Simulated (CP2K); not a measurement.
# B3LYP/cc-pVDZ run of CBrClF2 (SMILES FC(F)(Cl)Br)

Aim: the energy change on altering one bond length of CBrClF2 at B3LYP/cc-pVDZ, from 2 runs. 

The calculation is run with CP2K 2026.2.

1 further run of the same task is left out (set aside as unsound or not needed).

### Step 1. The structure to begin with

The species is CBrClF2 (5 atoms), meant as a singlet with charge 0. SMILES: `FC(F)(Cl)Br`. The coordinates come from a PBE0-D4/def2-TZVP relaxation.

Bond lengths: F1–C2 1.325 Å, C2–F3 1.325 Å, C2–Cl4 1.755 Å, C2–Br5 1.936 Å. Angles: F1–C2–F3 108.1°, F1–C2–Cl4 109.5°, F1–C2–Br5 109.1°, F3–C2–Cl4 109.5°, F3–C2–Br5 109.1°, Cl4–C2–Br5 111.6°.

### Step 2. The energy at B3LYP/cc-pVDZ

run.inp

```
&force_eval
 method QUICKSTEP
 &dft
  basis_set_file_name ./cc_pvdz.basis
  potential_file_name POTENTIAL
  &qs
   method GAPW
   eps_default 1.0E-10
  &end
  &mgrid
   cutoff 280
   rel_cutoff 50
   ngrids 4
  &end
  &poisson
   periodic NONE
   poisson_solver MULTIPOLE
  &end
  &scf
   scf_guess ATOMIC
   eps_scf 1.0E-07
   max_scf 100
   added_mos 3
   &diagonalization
    algorithm STANDARD
   &end
   &mixing
    method DIRECT_P_MIXING
    alpha 0.4
   &end
  &end
  &xc
   &xc_functional
    &hyb_gga_xc_b3lyp
    &end
   &end
   &hf
    fraction 0.2
    &screening
     eps_schwarz 1.0E-10
    &end
    &memory
     max_memory 1050
    &end
   &end
  &end
  &print
   &moments
    periodic F
    reference COM
    max_moment 1
   &end
   &mo ON
    energies T
    occupation_numbers T
    ndigits 6
    &each
     qs_scf 0
    &end
    add_last NUMERIC
   &end
   &lowdin ON
   &end
   &hirshfeld OFF
   &end
   &mo_molden ON
    ndigits 8
   &end
  &end
 &end
 &subsys
  &cell
   abc 8.9 9.6 9.3
   periodic NONE
  &end
  &coord
   F     -1.109500     0.024800     0.813100
   C     -0.019800    -0.087100     0.067100
   F      0.823600    -0.897500     0.690400
   Cl    -0.444800    -0.770600    -1.492300
   Br     0.800400     1.656800    -0.119700
  &end
  &topology
   &center_coordinates
   &end
  &end
  &kind F
   basis_set cc-pVDZ
   potential ALL
   lebedev_grid 194
   radial_grid 100
  &end
  &kind C
   basis_set cc-pVDZ
   potential ALL
   lebedev_grid 194
   radial_grid 100
  &end
  &kind Cl
   basis_set cc-pVDZ
   potential ALL
   lebedev_grid 194
   radial_grid 100
  &end
  &kind Br
   basis_set cc-pVDZ
   potential ALL
   lebedev_grid 194
   radial_grid 100
  &end
 &end
&end
&global
 project run
 run_type ENERGY
 print_level MEDIUM
&end
```

On the command line:

```
$ OMP_NUM_THREADS=1 cp2k.psmp -i run.inp -o run.out
```

The log of the run, shortened:

```text
CP2K| version string:                                       CP2K version 2026.2
[...]
 GLOBAL| Method name                                                        CP2K
[...]
 GLOBAL| Run type                                                         ENERGY
[...]
 DFT| Spin restricted Kohn-Sham (RKS) calculation                            RKS
 DFT| Multiplicity                                                             1
[...]
 DFT| Charge                                                                   0
[...]
 FUNCTIONAL| HYB_GGA_XC_B3LYP:
[...]
 QS| Method:                                                                GAPW
[...]
 QS| Density cutoff [a.u.]:                                                140.0
[...]
 QS| Relative density cutoff [a.u.]:                                        25.0
[...]
                             - Atoms:                                          5
[...]
                             - Spherical basis functions:                     87
[...]
 Number of electrons:                                                         76
[...]
     1 P_Mix/Diag. 0.40E+00   31.3     0.62740494     -3272.9432872958 -3.27E+03
[...]
    15 DIIS/Diag.  0.84E-07    1.2     0.00000009     -3272.1551799939 -1.36E-12
  *** SCF run converged in    15 steps ***
[...]
  Overlap energy of the core charge distribution:               0.00000018493382
  Self energy of the core charge distribution:              -1128.21419223135831
  Core Hamiltonian energy:                                  -2357.08274346312101
  Hartree energy:                                             145.18463907745016
  Exchange-correlation energy:                                -22.28692865560308
  Hartree-Fock Exchange energy:                               -28.48343336942339
[...]
                     Mulliken Population Analysis
 #  Atom  Element  Kind  Atomic population                           Net charge
       1     F        1          9.110533                             -0.110533
       2     C        2          5.769070                              0.230930
       3     F        1          9.111174                             -0.111174
       4     Cl       3         17.015685                             -0.015685
       5     Br       4         34.993537                              0.006463
 # Total charge                             76.000000                  0.000000
[...]
  Dipole moment [Debye]
    X=  0.5373524E-01 Y=  0.1551294E+00 Z= -0.2216344E+00  Total=      0.2758159
 ENERGY| Total FORCE_EVAL ( QS ) energy [hartree]          -3272.155179993895672
[...]
```

It took 49 s on 1 thread of Arm Neoverse V1, shared host; peak memory 0.51 GiB.

### Step 3. The distorted shape

qs.inp

```
&GLOBAL
    PROJECT qs
    RUN_TYPE ENERGY
    PRINT_LEVEL MEDIUM
&END

&FORCE_EVAL
    METHOD QS
    &DFT
        BASIS_SET_FILE_NAME ./cc_pvdz.basis
        POTENTIAL_FILE_NAME POTENTIAL
        CHARGE 0
        MULTIPLICITY 1
        &QS
            METHOD GAPW
            EPS_DEFAULT 1.0E-10
        &END
        &MGRID
            CUTOFF 280
            REL_CUTOFF 50
            NGRIDS 4
        &END
        &POISSON
            PERIODIC NONE
            POISSON_SOLVER MULTIPOLE
        &END
        &SCF
            SCF_GUESS ATOMIC
            EPS_SCF 1.0E-07
            MAX_SCF 150
            ADDED_MOS 10
            &DIAGONALIZATION
                ALGORITHM STANDARD
            &END
            &MIXING
                METHOD DIRECT_P_MIXING
                ALPHA 0.4
            &END
        &END
        &XC
            &XC_FUNCTIONAL
                &HYB_GGA_XC_B3LYP
                &END
            &END
            &HF
                FRACTION 0.2
                &SCREENING
                    EPS_SCHWARZ 1.0E-10
                    SCREEN_ON_INITIAL_P F
                &END
                &INTERACTION_POTENTIAL
                    POTENTIAL_TYPE COULOMB
                &END
                &MEMORY
                    MAX_MEMORY 1050
                &END
            &END
        &END
        &PRINT
            &MOMENTS
                PERIODIC F
                REFERENCE COM
                MAX_MOMENT 1
            &END
            &MO ON
                ENERGIES T
                OCCUPATION_NUMBERS T
                NDIGITS 6
                &EACH
                    QS_SCF 0
                &END
                ADD_LAST NUMERIC
            &END
            &LOWDIN ON
            &END
            &HIRSHFELD OFF
            &END
        &END
    &END
    &SUBSYS
        &CELL
            ABC [angstrom] 9.3 9.6 9.5
            PERIODIC NONE
        &END
        &COORD
            F      3.520004     4.478718     6.014594
            C      4.936596     4.333250     5.044806
            F      5.779996     3.522850     5.668106
            Cl     4.511596     3.649750     3.485406
            Br     5.756796     6.077150     4.858006
        &END
        &KIND F
            BASIS_SET cc-pVDZ
            POTENTIAL ALL
            LEBEDEV_GRID 194
            RADIAL_GRID 100
        &END
        &KIND C
            BASIS_SET cc-pVDZ
            POTENTIAL ALL
            LEBEDEV_GRID 194
            RADIAL_GRID 100
        &END
        &KIND Cl
            BASIS_SET cc-pVDZ
            POTENTIAL ALL
            LEBEDEV_GRID 194
            RADIAL_GRID 100
        &END
        &KIND Br
            BASIS_SET cc-pVDZ
            POTENTIAL ALL
            LEBEDEV_GRID 194
            RADIAL_GRID 100
        &END
    &END
&END
```

On the command line:

```
$ OMP_NUM_THREADS=1 cp2k.psmp -i qs.inp > qs.out 2>&1
```

The log of the run, shortened:

```text
CP2K| version string:                                       CP2K version 2026.2
[...]
 GLOBAL| Method name                                                        CP2K
[...]
 GLOBAL| Run type                                                         ENERGY
[...]
 DFT| Spin restricted Kohn-Sham (RKS) calculation                            RKS
 DFT| Multiplicity                                                             1
[...]
 DFT| Charge                                                                   0
[...]
 FUNCTIONAL| HYB_GGA_XC_B3LYP:
[...]
 QS| Method:                                                                GAPW
[...]
 QS| Density cutoff [a.u.]:                                                140.0
[...]
 QS| Relative density cutoff [a.u.]:                                        25.0
[...]
                             - Atoms:                                          5
[...]
                             - Spherical basis functions:                     87
[...]
 Number of electrons:                                                         76
[...]
     1 P_Mix/Diag. 0.40E+00   31.2     0.62837330     -3272.5769261074 -3.27E+03
[...]
    17 DIIS/Diag.  0.11E-06    1.2     0.00000006     -3272.1059893750  2.27E-12
  *** SCF run converged in    17 steps ***
[...]
  Overlap energy of the core charge distribution:               0.00000015972427
  Self energy of the core charge distribution:              -1128.21419223135831
  Core Hamiltonian energy:                                  -2357.57343402436572
  Hartree energy:                                             145.62594651505881
  Exchange-correlation energy:                                -22.21391412788950
  Hartree-Fock Exchange energy:                               -28.44752825899065
[...]
                     Mulliken Population Analysis
 #  Atom  Element  Kind  Atomic population                           Net charge
       1     F        1          9.286199                             -0.286199
       2     C        2          5.766839                              0.233161
       3     F        1          9.078701                             -0.078701
       4     Cl       3         16.949116                              0.050884
       5     Br       4         34.919145                              0.080855
 # Total charge                             76.000000                  0.000000
[...]
 ENERGY| Total FORCE_EVAL ( QS ) energy [hartree]          -3272.105989375015724
[...]
```

Wall time 52 s (1 thread of Arm Neoverse V1, shared host); peak memory 0.53 GiB.

### Step 4. Results

Level: B3LYP/cc-pVDZ.

| quantity | value |
| --- | --- |
| first shape: total energy | -3272.15518 Eh |
| first shape: dipole moment | 0.28 D |
| first shape: HOMO energy | -8.37 eV |
| first shape: LUMO energy | -1.29 eV |
| first shape: HOMO–LUMO gap | 7.08 eV |
| distorted shape: total energy | -3272.10599 Eh |
| distorted shape: dipole moment | 2.09 D |
| distorted shape: HOMO energy | -8.74 eV |
| distorted shape: LUMO energy | -2.45 eV |
| distorted shape: HOMO–LUMO gap | 6.29 eV |
| energy change with the F1–C2 bond stretched from 1.325 to 1.723 Å | 1.339 eV |

What this shows: With the F1–C2 bond stretched from 1.325 to 1.723 Å the energy rises by 1.34 eV (129 kJ/mol). The first shape isn't relaxed at this level, so the change isn't measured from a minimum.
